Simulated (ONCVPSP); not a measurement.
# An ONCV potential for Th, from input to tests

Aim: build the potential from the settings below, then test how well it stands in for the atom: other configurations, scattering, ghost states and the plane-wave cutoff that it needs.

Method: ONCVPSP 4.0.1.1 (patched build), PBE, scalar-relativistic.

### 1 The design

The settings as typed:

- element: thorium (Th, Z = 90)
- type: optimised norm-conserving Vanderbilt (ONCV)
- frozen core: [Xe] 4f14 5d10
- valence charge: 12
- reference configuration: 6s2 6p6 6d2 7s2
- partial waves: 6s+7s: rc 2.70 bohr, ncon 4, nbas 9, qcut 4.9 1/bohr, 2 projectors; 6p: rc 2.80 bohr, ncon 3, nbas 8, qcut 3.2 1/bohr, 3 projectors, debl 2.4 Ha; 6d: rc 4.00 bohr, ncon 4, nbas 9, qcut 4 1/bohr, 1 projector; f scattering state at 0.26 Ha: rc 3.95 bohr, ncon 4, nbas 9, qcut 3.2 1/bohr, 1 projector
- local potential: polynomial inside 2.60 bohr (lpopt 5, dvloc0 -1 Ha)
- core correction: not asked for

The outer shells as boxes (Hund's rule for the drawing; the calculation is spin-unpolarised):

```
[Xe] core
4f [↑↓][↑↓][↑↓][↑↓][↑↓][↑↓][↑↓]
5d [↑↓][↑↓][↑↓][↑↓][↑↓]
6s [↑↓]
6p [↑↓][↑↓][↑↓]
6d [↑ ][↑ ][  ][  ][  ]
7s [↑↓]
```

The nodes and maxima of the atom's own shells, from an earlier all-electron run, set the scale for the radii.

All-electron outer shells of the reference configuration (PBE, scalar-relativistic, ld1.x):

```
shell  level (eV)  outermost node (bohr)  outermost maximum (bohr)
   6s      -45.89                   0.81                      1.42
   6p      -23.33                   0.93                      1.67
   7s       -4.41                   1.82                      3.53
   5f       -3.80                   0.46                      1.15
   6d       -3.08                   1.13                      2.43
   7p       -1.25                   2.27                      4.89
```

### 2 Generating the potential

Contents of Th.dat:

```
# ATOM AND REFERENCE CONFIGURATION
# atsym  z   nc   nv     iexc    psfile
  Th 90.00   13    4        4      upf
#
#   n    l    f
    1    0    2.00
    2    0    2.00
    2    1    6.00
    3    0    2.00
    3    1    6.00
    3    2   10.00
    4    0    2.00
    4    1    6.00
    4    2   10.00
    4    3   14.00
    5    0    2.00
    5    1    6.00
    5    2   10.00
    6    0    2.00
    6    1    6.00
    6    2    2.00
    7    0    2.00
#
# PSEUDOPOTENTIAL AND OPTIMIZATION
# lmax
    3
#
#   l,   rc,      ep,       ncon, nbas, qcut
    0    2.70    0.00    4    9    4.90
    1    2.80    0.00    3    8    3.20
    2    4.00    0.00    4    9    4.00
    3    3.95    0.26    4    9    3.20
#
# LOCAL POTENTIAL
# lloc, lpopt,  rc(5),   dvloc0
    4    5    2.60   -1.00
#
# VANDERBILT-KLEINMAN-BYLANDER PROJECTORs
# l, nproj, debl
    0    2    1.40
    1    3    2.40
    2    1    0.50
    3    1    3.90
#
# MODEL CORE CHARGE
# icmod, fcfact, rcfact
    0    0.00    0.00
#
# LOG DERIVATIVE ANALYSIS
# epsh1, epsh2, depsh
   -3.00    5.00    0.02
#
# OUTPUT GRID
# rlmax, drl
    6.00    0.01
#
# TEST CONFIGURATIONS
# ncnf
    4
# nvcnf
#   n    l    f
    4
    6    0    2.00
    6    1    6.00
    6    2    2.00
    7    0    1.00
#
    4
    6    0    2.00
    6    1    6.00
    6    2    2.00
    7    0    0.00
#
    4
    6    0    2.00
    6    1    6.00
    6    2    1.00
    7    0    0.00
#
    5
    6    0    2.00
    6    1    6.00
    6    2    2.00
    7    0    0.00
    7    1    2.00
#
```

Command:

```
$ oncvpsp.x < Th.dat > Th.out
```

What the program wrote to Th.out (without the consistency checks and plot data):

```text
ONCVPSP  (Optimized Norm-Conservinng Vanderbilt PSeudopotential)
scalar-relativistic version 4.0.1.1, modified

#   n    l    f        energy (Ha)
    1    0    2.00    -4.0447726E+03
    2    0    2.00    -7.5002768E+02
    2    1    6.00    -6.2731186E+02
    3    0    2.00    -1.8798096E+02
    3    1    6.00    -1.5373640E+02
    3    2   10.00    -1.2311314E+02
    4    0    2.00    -4.7265239E+01
    4    1    6.00    -3.6074796E+01
    4    2   10.00    -2.4498755E+01
    4    3   14.00    -1.2105413E+01
    5    0    2.00    -1.0409848E+01
    5    1    6.00    -7.0031637E+00
    5    2   10.00    -3.3403573E+00
    6    0    2.00    -1.6863240E+00
    6    1    6.00    -8.5732192E-01
    6    2    2.00    -1.1335384E-01
    7    0    2.00    -1.6218863E-01

Reference configufation results
  iterations    23
  all-electron total energy (Ha)   -2.64476124D+04

Begin loop to  construct optimized pseudo wave functions
and semi-local pseudopoentials for all angular momenta

Calculating optimized projector #   1

 for l=   0

    Fraction of norm inside rc  0.979485
    Optimizing pswf for qcut=   4.90 a_B^-1,  ecut=  12.00 Ha
    Residual kinetic energy error=  4.76D-07 Ha

    Energy error per electron        Cutoff
         Ha          eV             Ha
         0.01000     0.27211        5.20
         0.00100     0.02721        7.59
         0.00010     0.00272        9.16
         0.00001     0.00027       10.64

Calculating optimized projector #   2

 for l=   0

    Fraction of norm inside rc  0.130669
    Optimizing pswf for qcut=   4.90 a_B^-1,  ecut=  12.00 Ha
    Residual kinetic energy error=  1.52D-06 Ha

    Energy error per electron        Cutoff
         Ha          eV             Ha
         0.01000     0.27211        4.23
         0.00100     0.02721        7.46
         0.00010     0.00272        9.36
         0.00001     0.00027       11.03

   Wellstate for l =  1  n =  9
     eigenvalue =   1.5427
     asymptotic potential =   2.0427
     half-point radius =  5.9849

   Wellstate for l =  1  n = 10
     eigenvalue =   3.9427
     asymptotic potential =   4.4427
     half-point radius =  4.8537

Calculating optimized projector #   1

 for l=   1

    Fraction of norm inside rc  0.918970
    Optimizing pswf for qcut=   3.20 a_B^-1,  ecut=   5.12 Ha
    Residual kinetic energy error=  7.99D-05 Ha

    Energy error per electron        Cutoff
         Ha          eV             Ha
         0.01000     0.27211        3.29
         0.00100     0.02721        4.21
         0.00010     0.00272        5.45
         0.00001     0.00027       10.45

Calculating optimized projector #   2

 for l=   1

    Fraction of norm inside rc  0.152482
    Optimizing pswf for qcut=   3.20 a_B^-1,  ecut=   5.12 Ha
    Residual kinetic energy error=  2.20D-04 Ha

    Energy error per electron        Cutoff
         Ha          eV             Ha
         0.01000     0.27211        3.68
         0.00100     0.02721        4.42
         0.00010     0.00272       11.94
         0.00001     0.00027       39.16

Calculating optimized projector #   3

 for l=   1

    Fraction of norm inside rc  0.126544
    Optimizing pswf for qcut=   3.20 a_B^-1,  ecut=   5.12 Ha
    Residual kinetic energy error=  1.27D-01 Ha

    Energy error per electron        Cutoff
         Ha          eV             Ha
         0.01000     0.27211        7.66
         0.00100     0.02721       12.23
         0.00010     0.00272       38.50
         0.00001     0.00027       49.01

Calculating optimized projector #   1

 for l=   2

    Fraction of norm inside rc  0.784575
    Optimizing pswf for qcut=   4.00 a_B^-1,  ecut=   8.00 Ha
    Residual kinetic energy error=  2.09D-08 Ha

    Energy error per electron        Cutoff
         Ha          eV             Ha
         0.01000     0.27211        3.19
         0.00100     0.02721        4.43
         0.00010     0.00272        5.40
         0.00001     0.00027        6.30

WARNING wellstate: localized bound state found for n= 5 l= 3
WARNING this state with energy -0.13981860
WARNING will be used for the first projector

Calculating optimized projector #   1

 for l=   3

    Fraction of norm inside rc  0.983357
    Optimizing pswf for qcut=   3.20 a_B^-1,  ecut=   5.13 Ha
    Residual kinetic energy error=  6.25D-03 Ha

    Energy error per electron        Cutoff
         Ha          eV             Ha
         0.01000     0.27211        5.26
         0.00100     0.02721       17.28
         0.00010     0.00272       23.16
         0.00001     0.00027       32.72

Construct Vanderbilt / Kleinmman-Bylander projectors

B matrix Hermiticity error, ll=   0
   1   2    1.4318E-04

  Orthonormal projector coefficients  3.4013E+00  6.1200E-01

B matrix Hermiticity error, ll=   1
   1   2    1.9469E-04
   1   3   -3.8118E-04
   2   3    1.4409E-04

  Orthonormal projector coefficients  3.8043E+00  1.5364E+00  4.0372E-01

Pseudoatom total energy  -36.183904

Diagnostic tests using Vanderbilt-Kleinman-Bylander pseudopotentials
  1 or more projectors used as specified by nproj input data

   l    rcore       rmatch      e in        delta e   norm test  slope test

   0   2.7021365   2.7841793  -1.6863240   0.0000007   1.0001495   1.0001392
   0   2.7021365   2.7841793  -0.1621886   0.0000007   1.0000204   1.0000163

   1   2.8008843   2.8859253  -0.8573219   0.0000018   1.0001132   1.0001160
   1   2.8008843   2.8859253   1.5426781   0.0001414   1.0002022   1.0002022
   1   2.8008843   2.8859253   3.9426781   0.0000934   1.0001940   1.0001940

   2   4.0102737   4.1320343  -0.1133538  -0.0000001   0.9999994   1.0000019

   3   3.9625801   4.0828926  -0.1398186  -0.0000007   0.9999804   0.9999810

 Testing for bound ghosts
   n   l    E NL Schr. Eq   E Basis Diag.   E Cutoff

   1   0       -1.686323       -1.686323     48.21
   2   0       -0.162188       -0.155765     48.21

   2   1       -0.857320       -0.857322     50.60

   3   2       -0.113354       -0.113299     21.45

   4   3       -0.139819       -0.139731     24.87

 Testing for highly-localized positive-energy ghosts
       l    <radius>/rc     E Basis Diag.   E Cutoff

Test configuration 0

   n   l     f        eae           eps        diff
   1   0  2.0000-4044.77262417
   2   0  2.0000 -750.02767803
   2   1  6.0000 -627.31186251
   3   0  2.0000 -187.98095649
   3   1  6.0000 -153.73640366
   3   2 10.0000 -123.11313546
   4   0  2.0000  -47.26523905
   4   1  6.0000  -36.07479556
   4   2 10.0000  -24.49875477
   4   3 14.0000  -12.10541337
   5   0  2.0000  -10.40984848
   5   1  6.0000   -7.00316370
   5   2 10.0000   -3.34035729
   6   0  2.0000   -1.68632397   -1.68632329    6.78D-07
   6   1  6.0000   -0.85732192   -0.85732011    1.81D-06
   6   2  2.0000   -0.11335384   -0.11335397   -1.27D-07
   7   0  2.0000   -0.16218863   -0.16218794    6.91D-07

    Total energies and differences
      AE_ref= -2.64476124D+04  AE_tst= -2.64476124D+04  dif=  0.00D+00
      PS_ref= -3.61839044D+01  PS_tst= -3.61839044D+01  dif= -3.41D-13
      PSP excitation error=  3.41D-13

Test configuration 1

   n   l     f        eae           eps        diff
   1   0  2.0000-4044.99569928
   2   0  2.0000 -750.24990932
   2   1  6.0000 -627.53409367
   3   0  2.0000 -188.20326406
   3   1  6.0000 -153.95871245
   3   2 10.0000 -123.33538833
   4   0  2.0000  -47.48758029
   4   1  6.0000  -36.29712088
   4   2 10.0000  -24.72105351
   4   3 14.0000  -12.32771647
   5   0  2.0000  -10.63197385
   5   1  6.0000   -7.22516764
   5   2 10.0000   -3.56201572
   6   0  2.0000   -1.90733958   -1.90806332   -7.24D-04
   6   1  6.0000   -1.07788458   -1.07791046   -2.59D-05
   6   2  2.0000   -0.31794368   -0.31771977    2.24D-04
   7   0  1.0000   -0.34753966   -0.34762367   -8.40D-05

    Total energies and differences
      AE_ref= -2.64476124D+04  AE_tst= -2.64473593D+04  dif=  2.53D-01
      PS_ref= -3.61839044D+01  PS_tst= -3.59307084D+01  dif=  2.53D-01
      PSP excitation error= -1.24D-04

Test configuration 2

   n   l     f        eae           eps        diff
   1   0  2.0000-4045.25366656
   2   0  2.0000 -750.50681002
   2   1  6.0000 -627.79098846
   3   0  2.0000 -188.46018540
   3   1  6.0000 -154.21563114
   3   2 10.0000 -123.59225169
   4   0  2.0000  -47.74443584
   4   1  6.0000  -36.55393882
   4   2 10.0000  -24.97782733
   4   3 14.0000  -12.58449055
   5   0  2.0000  -10.88823896
   5   1  6.0000   -7.48116931
   5   2 10.0000   -3.81739621
   6   0  2.0000   -2.16075220   -2.16225540   -1.50D-03
   6   1  6.0000   -1.32890912   -1.32888498    2.41D-05
   6   2  2.0000   -0.54738797   -0.54676346    6.25D-04

    Total energies and differences
      AE_ref= -2.64476124D+04  AE_tst= -2.64469116D+04  dif=  7.01D-01
      PS_ref= -3.61839044D+01  PS_tst= -3.54827222D+01  dif=  7.01D-01
      PSP excitation error= -3.90D-04

Test configuration 3

   n   l     f        eae           eps        diff
   1   0  2.0000-4045.61028006
   2   0  2.0000 -750.86517096
   2   1  6.0000 -628.14930895
   3   0  2.0000 -188.81771524
   3   1  6.0000 -154.57312420
   3   2 10.0000 -123.94999078
   4   0  2.0000  -48.10096876
   4   1  6.0000  -36.91035753
   4   2 10.0000  -25.33421126
   4   3 14.0000  -12.94081823
   5   0  2.0000  -11.24251011
   5   1  6.0000   -7.83476272
   5   2 10.0000   -4.17006466
   6   0  2.0000   -2.50558719   -2.50467471    9.12D-04
   6   1  6.0000   -1.66203459   -1.66118716    8.47D-04
   6   2  1.0000   -0.84059150   -0.83986607    7.25D-04

    Total energies and differences
      AE_ref= -2.64476124D+04  AE_tst= -2.64462200D+04  dif=  1.39D+00
      PS_ref= -3.61839044D+01  PS_tst= -3.47918168D+01  dif=  1.39D+00
      PSP excitation error=  2.67D-04

Test configuration 4

   n   l     f        eae           eps        diff
   1   0  2.0000-4044.86809941
   2   0  2.0000 -750.12249043
   2   1  6.0000 -627.40660976
   3   0  2.0000 -188.07608805
   3   1  6.0000 -153.83152869
   3   2 10.0000 -123.20820627
   4   0  2.0000  -47.36049359
   4   1  6.0000  -36.17002606
   4   2 10.0000  -24.59395644
   4   3 14.0000  -12.20062974
   5   0  2.0000  -10.50488323
   5   1  6.0000   -7.09798097
   5   2 10.0000   -3.43470150
   6   0  2.0000   -1.78029564   -1.78060847   -3.13D-04
   6   1  6.0000   -0.94929257   -0.94889801    3.95D-04
   6   2  2.0000   -0.18436460   -0.18399005    3.75D-04
   7   1  2.0000   -0.08726667   -0.08730282   -3.62D-05

    Total energies and differences
      AE_ref= -2.64476124D+04  AE_tst= -2.64473666D+04  dif=  2.46D-01
      PS_ref= -3.61839044D+01  PS_tst= -3.59382076D+01  dif=  2.46D-01
      PSP excitation error=  1.60D-05
```

It took 4.5 s on 1 thread of Intel Xeon 6975P-C, shared host.

The projector energies used in the f channel were -0.140 Ha; the program set a typed value aside.

Partial waves on a coarse radial grid (AE all-electron, PS pseudo):

```tsv
r (bohr)	6d AE	6d PS
0.200	0.0973	0.0019
0.400	0.0517	0.0143
0.600	-0.2360	0.0453
0.800	-0.2706	0.0983
1.000	-0.1245	0.1716
1.200	0.0755	0.2589
1.400	0.2610	0.3509
1.600	0.4070	0.4379
1.800	0.5095	0.5115
2.000	0.5735	0.5664
2.200	0.6070	0.6005
2.400	0.6179	0.6148
2.600	0.6128	0.6127
2.800	0.5970	0.5982
3.000	0.5742	0.5754
3.200	0.5470	0.5478
3.400	0.5174	0.5178
3.600	0.4867	0.4867
3.800	0.4555	0.4555
4.000	0.4247	0.4247
4.200	0.3945	0.3945
4.400	0.3654	0.3654
4.600	0.3375	0.3375
4.800	0.3110	0.3110
5.000	0.2860	0.2860
5.200	0.2625	0.2625
```

### 3 Transferability, from the output's test configurations

The tests as a table, with energies relative to 6s2 6p6 6d2 7s2.

| valence configuration | charge | ΔE all-electron (eV) | error AE − PS (meV) |
| --- | --- | --- | --- |
| 6s2 6p6 6d2 7s1 | +1 | 6.886 | -3.4 |
| 6s2 6p6 6d2 7s0 | +2 | 19.070 | -11 |
| 6s2 6p6 6d1 7s0 | +3 | 37.888 | +7.3 |
| 6s2 6p6 6d2 7s0 7p2 | 0 | 6.686 | +0.4 |

### 4 Does it scatter like the atom?

Taken from the files of the generation run. The phase is arctan(r·R′/R) of the radial function R, unwrapped, with energies in Ha. A pole is an energy at which the radial function vanishes at the test radius. The pseudo phase is shifted by a multiple of π to meet the all-electron one at the reference energy. Levels narrower than the energy grid can be missing from the poles. The last column is the largest difference on the grid between −0.5 and +0.5 Ha.

```tsv
channel	radius (bohr)	reference (Ha)	poles AE	poles PS	window around the reference with phases within 0.05 rad (Ha)	largest difference near zero (rad)
s	2.73	-0.16	-1.59, 2.06	-1.59, 1.83, 3.10	below 2.0	0.003
p	2.83	-0.86	-0.64, 2.77	-0.64, 2.77	below 4.8	0.001
d	4.06	-0.11	0.03, 1.49, 3.82	0.03, 1.30, 2.83	below 0.4	0.020
f	4.01	-0.14	-0.12, 1.00, 2.77	-0.12, 1.78, 3.34	-0.1 to 0.0	0.824
```

Phases (rad) along the scan:

```tsv
E (Ha)	f AE	f PS	p AE	p PS
-2.98	1.460	1.459	1.377	1.377
-2.54	1.450	1.449	1.349	1.349
-2.10	1.437	1.436	1.304	1.303
-1.66	1.419	1.418	1.208	1.207
-1.22	1.392	1.390	0.737	0.736
-0.78	1.344	1.343	-1.441	-1.441
-0.34	1.208	1.218	-1.726	-1.726
0.10	-2.160	-2.036	-1.932	-1.933
0.54	-4.336	-3.586	-2.526	-2.529
0.98	-4.702	-4.470	-4.033	-4.034
1.42	-4.940	-4.636	-4.454	-4.454
1.86	-7.394	-4.728	-4.589	-4.589
2.30	-7.762	-4.976	-4.660	-4.660
2.74	-7.850	-7.735	-4.709	-4.710
3.18	-7.925	-7.836	-4.754	-4.754
3.62	-8.130	-7.881	-4.804	-4.804
4.06	-10.643	-7.926	-4.881	-4.881
4.50	-10.901	-8.000	-5.064	-5.067
4.94	-10.964	-8.301	-6.173	-6.287
```

### 5 Convergence and ghost test

From the same output: the cutoffs (Ha) at which the residual kinetic energy of the hardest occupied pseudo-wave falls to 1 and 0.1 mHa per electron are 7.6 Ha and 9.4 Ha.

The program's own ghost test: no bound ghost flagged; no localised positive-energy state flagged.

Cutoff (Ha) at which the first wave of each channel reaches a given error (Ha per electron):

```tsv
error	s	p	d	f
1.0e-02	5.2	3.3	3.2	5.3
3.2e-03	6.5	3.7	3.8	7.0
1.0e-03	7.6	4.2	4.4	17.3
3.2e-04	8.4	4.7	4.9	21.4
1.0e-04	9.2	5.5	5.4	23.2
3.2e-05	9.9	6.3	5.9	26.4
1.0e-05	10.6	10.4	6.3	32.7
```

### 6 Outcome

```
                                                quantity                         value
  cutoffs for 1 and 0.1 mHa per electron, occupied waves             7.6 Ha and 9.4 Ha
                                            bound ghosts                    none found
                                          GHOST(+) flags            none at low energy
                            largest test error (AE − PS)  -11 meV, for 6s2 6p6 6d2 7s0
largest phase difference near zero energy, channels read                     0.824 rad
                 projector energies reset by the program                  f: -0.140 Ha
```

In words: By total energies transferability is good: the largest error is 11 meV on 19.1 eV, for 6s2 6p6 6d2 7s0. By its cutoff, 7.6 Ha for the looser tolerance, it is soft on the atom at that tolerance. That counts occupied waves only; other projectors can need more. No bound ghost shows below the valence levels. Of the channels read, f scatters worst near zero energy, by up to 0.82 rad. All of this concerns the isolated atom, not yet a solid.
